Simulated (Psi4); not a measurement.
# r2SCAN/def2-TZVPP (core potential) run of PbS (SMILES [S][Pb])

Aim: the energy change on altering one bond length of PbS at r2SCAN/def2-TZVPP (core potential), from 2 runs. Input form: a Python script.

Program for the calculation: Psi4 1.11.

1 further run of the same task is left out (it didn't finish).

## Step 1: Starting point

The species is PbS (2 atoms), meant as a singlet with charge 0. SMILES: `[S][Pb]`. The bond length is the measured one.

Bond lengths: S1–Pb2 2.287 Å.

## Step 2: Energy and forces at r2SCAN/def2-TZVPP (core potential)

pbs.xyz

```xyz
2
PbS
S      0.000000     0.000000     0.000000
Pb     0.000000     0.000000     2.286863
```

job.py

```python
import psi4

psi4.set_memory('1600 MB')
psi4.set_num_threads(1)
psi4.set_output_file('output.dat', False)

with open('pbs.xyz') as f:
    atoms = ''.join(f.readlines()[2:])
m = psi4.geometry('0 1\n' + atoms + 'symmetry c1\nno_reorient\nno_com')

options = {'basis': 'def2-TZVPP', 'puream': True, 'e_convergence': 1e-09, 'd_convergence': 1e-08, 'scf_type': 'pk', 'dft_radial_points': 99, 'dft_spherical_points': 590}
psi4.set_options(options)

energy_value, wavefunction = psi4.gradient('r2scan', return_wfn=True)
psi4.oeprop(wavefunction, 'QUADRUPOLE', 'LOWDIN_CHARGES', 'MULLIKEN_CHARGES')
print('gradient / Eh bohr^-1')
print(energy_value.np.round(6))
print(f'energy = {wavefunction.energy():.10f} Eh')
```

Launch:

```sh
$ python job.py
```

output.dat:

```text
[...]
    !!!  WARNING: ECP capability is in beta. Please check occupations closely.  !!!
[...]
  Running in c1 symmetry.
[...]
  Nuclear repulsion =   81.452355543747046
[...]
  Multiplicity = 1
[...]
  Nalpha       = 19
  Nbeta        = 19
[...]
    Number of basis functions: 92
[...]
 WARNING: Atomic UHF is not converging! Try casting from a smaller basis or call Rob at CCMST.
   -------------------------
[...]
   @RKS iter   1:  -590.91849466108033   -1.04255e+00   8.49021e-03 ADIIS/DIIS
[...]
   @RKS iter  12:  -591.18370651384134   -5.45697e-12   8.05089e-09 DIIS
[...]
    Orbital Energies [Eh]
    ---------------------
    Doubly Occupied:
       1A    -88.503758     2A     -7.815909     3A     -5.757652
       4A     -5.757303     5A     -5.757303     6A     -5.458922
       7A     -3.302816     8A     -3.302816     9A     -3.292551
      10A     -0.827631    11A     -0.825123    12A     -0.825122
      13A     -0.816788    14A     -0.816788    15A     -0.621106
      16A     -0.448684    17A     -0.237530    18A     -0.229421
      19A     -0.229421
[...]
  @RKS Final Energy:  -591.18370651384134
   => Energetics <=
    Nuclear Repulsion Energy =             81.4523555437470463
    One-Electron Energy =               -1049.2288918131480386
    Two-Electron Energy =                 418.3999652546690413
    DFT Exchange-Correlation Energy =     -41.8071354991093784
    Empirical Dispersion Energy =           0.0000000000000000
    VV10 Nonlocal Energy =                  0.0000000000000000
    Total Energy =                       -591.1837065138413436
[...]
  -Total Gradient:
     Atom            X                  Y                   Z
    ------   -----------------  -----------------  -----------------
       1        0.000000000132    -0.000000000271     0.002680742137
       2       -0.000000000129     0.000000000268    -0.002595025446
[...]
 Multipole Moments:
 ------------------------------------------------------------------------------------
     Multipole            Electronic (a.u.)      Nuclear  (a.u.)        Total (a.u.)
 ------------------------------------------------------------------------------------
 L = 1.  Multiply by 2.5417464519 to convert [e a0] to [Debye]
 Dipole X            :         -0.0000000            0.0000000           -0.0000000
 Dipole Y            :          0.0000000            0.0000000            0.0000000
 Dipole Z            :        -93.5035672           95.0739846            1.5704175
 Magnitude           :                                                    1.5704175
 L = 2.  Multiply by 1.3450342976 to convert [e a0^2] to [Debye ang]
 Quadrupole XX       :        -29.2408993            0.0000000          -29.2408993
 Quadrupole XY       :         -0.0000000            0.0000000           -0.0000000
[...]
  Mulliken Charges: (a.u.)
   Center  Symbol    Alpha    Beta     Spin     Total
       1     S     8.25721  8.25721  0.00000 -0.51443
       2    PB    10.74279 10.74279  0.00000  0.51443
   Total alpha = 19.00000, Total beta = 19.00000, Total charge =  0.00000
  Lowdin Charges: (a.u.)
   Center  Symbol    Alpha    Beta     Spin     Total
       1     S     8.06845  8.06845  0.00000 -0.13690
       2    PB    10.93155 10.93155  0.00000  0.13690
  Total alpha = 19.00000, Total beta = 19.00000, Total charge =  0.00000
```

Standard output:

```text
gradient / Eh bohr^-1
[[ 0.       -0.        0.002681]
 [-0.        0.       -0.002595]]
energy = -591.1837065138 Eh
```

Wall time 14 s (1 thread of AMD EPYC 9R45 (Zen 5), shared host); peak memory 0.93 GiB.

## Step 3: The distorted shape

calc.py

```python
import psi4

psi4.set_memory(1600000000)
psi4.set_num_threads(1)
psi4.set_output_file('psi4.out', False)

mol = psi4.geometry("""
0 1
S      0.000000     0.000000    -0.343037
Pb     0.000000     0.000000     2.286863
symmetry c1
no_reorient
no_com
""")

psi4.set_options({
    'basis': 'def2-TZVPP',
    'puream': True,
    'e_convergence': 1e-09,
    'd_convergence': 1e-08,
    'scf_type': 'pk',
    'dft_radial_points': 99,
    'dft_spherical_points': 590,
})

E = psi4.gradient("r2scan", molecule=mol)
print('gradient / Eh bohr^-1')
print(E.np.round(6))
for k, v in sorted(psi4.core.scalar_variables().items()):
    print(f'{k:45s} {v:18.10f}')
```

Launch:

```sh
$ python calc.py
```

psi4.out:

```text
[...]
    !!!  WARNING: ECP capability is in beta. Please check occupations closely.  !!!
[...]
  Running in c1 symmetry.
[...]
  Nuclear repulsion =   70.827931919784021
[...]
  Multiplicity = 1
[...]
  Nalpha       = 19
  Nbeta        = 19
[...]
    Number of basis functions: 92
[...]
 WARNING: Atomic UHF is not converging! Try casting from a smaller basis or call Rob at CCMST.
   -------------------------
[...]
   @RKS iter   1:  -590.94598262753766   -1.22453e+00   7.66453e-03 DIIS/ADIIS
[...]
   @RKS iter  12:  -591.15644096892618   -4.35762e-10   9.81265e-09 DIIS
[...]
    Orbital Energies [Eh]
    ---------------------
    Doubly Occupied:
       1A    -88.504628     2A     -7.812729     3A     -5.755337
       4A     -5.754155     5A     -5.754155     6A     -5.477013
       7A     -3.320483     8A     -3.320483     9A     -3.310698
      10A     -0.841998    11A     -0.841997    12A     -0.832668
      13A     -0.832668    14A     -0.832521    15A     -0.591184
      16A     -0.470080    17A     -0.233279    18A     -0.207474
      19A     -0.207474
[...]
  @RKS Final Energy:  -591.15644096892618
   => Energetics <=
    Nuclear Repulsion Energy =             70.8279319197840209
    One-Electron Energy =               -1027.8342138178886671
    Two-Electron Energy =                 407.5661637162728539
    DFT Exchange-Correlation Energy =     -41.7163227870944127
    Empirical Dispersion Energy =           0.0000000000000000
    VV10 Nonlocal Energy =                  0.0000000000000000
    Total Energy =                       -591.1564409689261765
[...]
 Multipole Moments:
 ------------------------------------------------------------------------------------
     Multipole            Electronic (a.u.)      Nuclear  (a.u.)        Total (a.u.)
 ------------------------------------------------------------------------------------
 L = 1.  Multiply by 2.5417464519 to convert [e a0] to [Debye]
 Dipole X            :         -0.0000011            0.0000000           -0.0000011
 Dipole Y            :          0.0000021            0.0000000            0.0000021
 Dipole Z            :        -82.5503416           84.7020489            2.1517073
 Magnitude           :                                                    2.1517073
[...]
  -Total Gradient:
     Atom            X                  Y                   Z
    ------   -----------------  -----------------  -----------------
       1        0.000000007819    -0.000000015032    -0.068496892549
       2       -0.000000007717     0.000000014830     0.068473564386
[...]
```

The script printed:

```text
gradient / Eh bohr^-1
[[ 0.       -0.       -0.068497]
 [-0.        0.        0.068474]]
CURRENT ENERGY                                   -591.1564409689
CURRENT REFERENCE ENERGY                         -591.1564409689
DD SOLVATION ENERGY                                 0.0000000000
DFT FUNCTIONAL TOTAL ENERGY                      -591.1564409689
DFT TOTAL ENERGY                                 -591.1564409689
DFT VV10 ENERGY                                     0.0000000000
DFT XC ENERGY                                     -41.7163227871
GRID ELECTRONS ALPHA                               19.0000000937
GRID ELECTRONS BETA                                19.0000000937
GRID ELECTRONS TOTAL                               38.0000001873
NUCLEAR REPULSION ENERGY                           70.8279319198
ONE-ELECTRON ENERGY                             -1027.8342138179
PCM POLARIZATION ENERGY                             0.0000000000
PE ENERGY                                           0.0000000000
SCF ITERATION ENERGY                             -591.1564409689
SCF ITERATIONS                                     12.0000000000
SCF TOTAL ENERGY                                 -591.1564409689
TWO-ELECTRON ENERGY                               407.5661637163
XC GRID RADIAL POINTS                              99.0000000000
XC GRID SPHERICAL POINTS                          590.0000000000
XC GRID TOTAL POINTS                           109019.0000000000
```

Run time: 13 s. Hardware: 1 thread of AMD EPYC 9R45 (Zen 5), shared host; peak memory 0.93 GiB.

## Step 4: Outcome

At r2SCAN/def2-TZVPP (core potential):

```
                                                          quantity          value
                                         first shape: total energy  -591.18371 Eh
                                        first shape: dipole moment         3.99 D
                                          first shape: HOMO energy       -6.24 eV
                                          first shape: LUMO energy       -2.94 eV
                                        first shape: HOMO–LUMO gap        3.30 eV
                             first shape: largest force on an atom     0.138 eV/Å
                                     distorted shape: total energy  -591.15644 Eh
                                    distorted shape: dipole moment         5.47 D
                                      distorted shape: HOMO energy       -5.65 eV
                                      distorted shape: LUMO energy       -3.52 eV
                                    distorted shape: HOMO–LUMO gap        2.12 eV
                         distorted shape: largest force on an atom     3.522 eV/Å
energy change with the S1–Pb2 bond stretched from 2.287 to 2.630 Å       0.742 eV
```

What this shows: With the S1–Pb2 bond stretched from 2.287 to 2.630 Å the energy rises by 0.74 eV (71.6 kJ/mol). The first shape isn't relaxed at this level, so the change isn't measured from a minimum.
